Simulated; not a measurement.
# AsAu: one candidate structure, part 4 of 4

Where does AsAu go from the start given, FeSi (B20) type (P2_13, No. 198)?

DFT PBE, scalar-relativistic, plane waves, PAW.

**5. Changed: ecutwfc 450 eV, lower_state_search off**

File input.yaml:

```yaml
crystal:
  lattice:
    - [5.8391067627, 0.0, 0.0]
    - [0.0, 5.8391067627, 0.0]
    - [0.0, 0.0, 5.8391067627]
  atoms:
    - { symbol: As, position: [7.29757e-05, 7.29757e-05, 7.29757e-05] }
    - { symbol: As, position: [0.4999270243, 0.9999270243, 0.5000729757] }
    - { symbol: As, position: [0.5000729757, 0.4999270243, 0.9999270243] }
    - { symbol: As, position: [0.9999270243, 0.5000729757, 0.4999270243] }
    - { symbol: Au, position: [0.7500630759, 0.7500630759, 0.7500630759] }
    - { symbol: Au, position: [0.7499369241, 0.2499369241, 0.2500630759] }
    - { symbol: Au, position: [0.2500630759, 0.7499369241, 0.2499369241] }
    - { symbol: Au, position: [0.2499369241, 0.2500630759, 0.7499369241] }
basis:
  ecutwfc: "450 eV"
kpoints:
  mp_grid: { grid: [8, 8, 8] }
hamiltonian:
  xc: pbe
scf:
  occupations: { method: gaussian, width: 0.1 }
  lower_state_search: "off"
output:
  forces: true
  eigenvalues: true
  stress: true
```

Started as:

```bash
$ dft run input.yaml --threads 1 --pin off --max-ram 2560MiB --backend cpu --events-out ev --progress --plain --runs-dir out
```

What it wrote, cut to the lines that bear on the results:

```text
Warning: RAYON_NUM_THREADS=1 ignored (pool sized by the plan → 1); use --threads N
[...]
Pseudopotentials: kind: paw
Pseudopotential: As, paw, valence charge 15, recommended cutoff 420 eV (normal), As.paw
Pseudopotential: Au, paw, valence charge 19, recommended cutoff 420 eV (normal), Au.paw
Functional definition: PBE
[...]
Crystal: 8 atoms, lattice volume = 199.085 Å³
[...]
  atom   5  Au     0.00065585     0.00065585     0.00065585
  atom   6  Au    -0.00065585    -0.00065585     0.00065585
  atom   7  Au     0.00065585    -0.00065585    -0.00065585
  atom   8  Au    -0.00065585     0.00065585    -0.00065585
[...]
--- Stress (GPa, compression-positive) ---
       -0.009789       0.000000      -0.000000
        0.000000      -0.009789       0.000000
       -0.000000       0.000000      -0.009789
  P = ⅓ Tr σ = -0.0098 GPa (-0.098 kbar)
--- Band table (eV; the first three rows and the last of 45) ---
[...]
```

It took 32 s on 1 thread of Intel Xeon 6975P-C (Granite Rapids), shared host; peak memory 0.84 GiB.

```tsv
run	ending	energy change	pressure (GPa)	gap (eV)	force (eV/Å)	cycles	time
step 4	converged	0	0.0	0.00	0.00	-	6.5 min
variant	converged	-0.5 meV/atom	0.0	0.00	0.00	7	32 s
```

Changing the cutoff and search for lower states moves the energy by -0.5 meV/atom.

**6. What came out**

What follows sums up all 4 parts. Changes of volume or cell count from the first structure of part 1.

Formation energies count from the elements, computed with the same settings in runs not shown here.

Rows marked E are candidates relaxed earlier by the same steps.

| candidate | start | space group at the end | atoms | volume (Å³/atom) | energy above the lowest (meV/atom) | gap on the mesh (eV) | formation energy (eV/atom) |
| --- | --- | --- | --- | --- | --- | --- | --- |
| E1 | zinc blende type (F-43m, No. 216) | F-43m | 2 | 24.89 | 0.0 | 0.00 | +0.228 |
| A | FeSi (B20) type (P2_13, No. 198) | F-43m | 8 | 24.89 | 0.5 | 0.00 | +0.228 |

In words: E1 and A end within 0.5 meV/atom of each other in the same space group, most likely the same structure. Other structures, not tried here, may lie lower. Candidate A ended in another space group than at the start: P2_13 to F-43m. The lowest formation energy here, +0.23 eV/atom, is positive, so the elements lie lower than the structures tried; another structure of the compound can lie lower. Spin-orbit coupling is left out for Au.
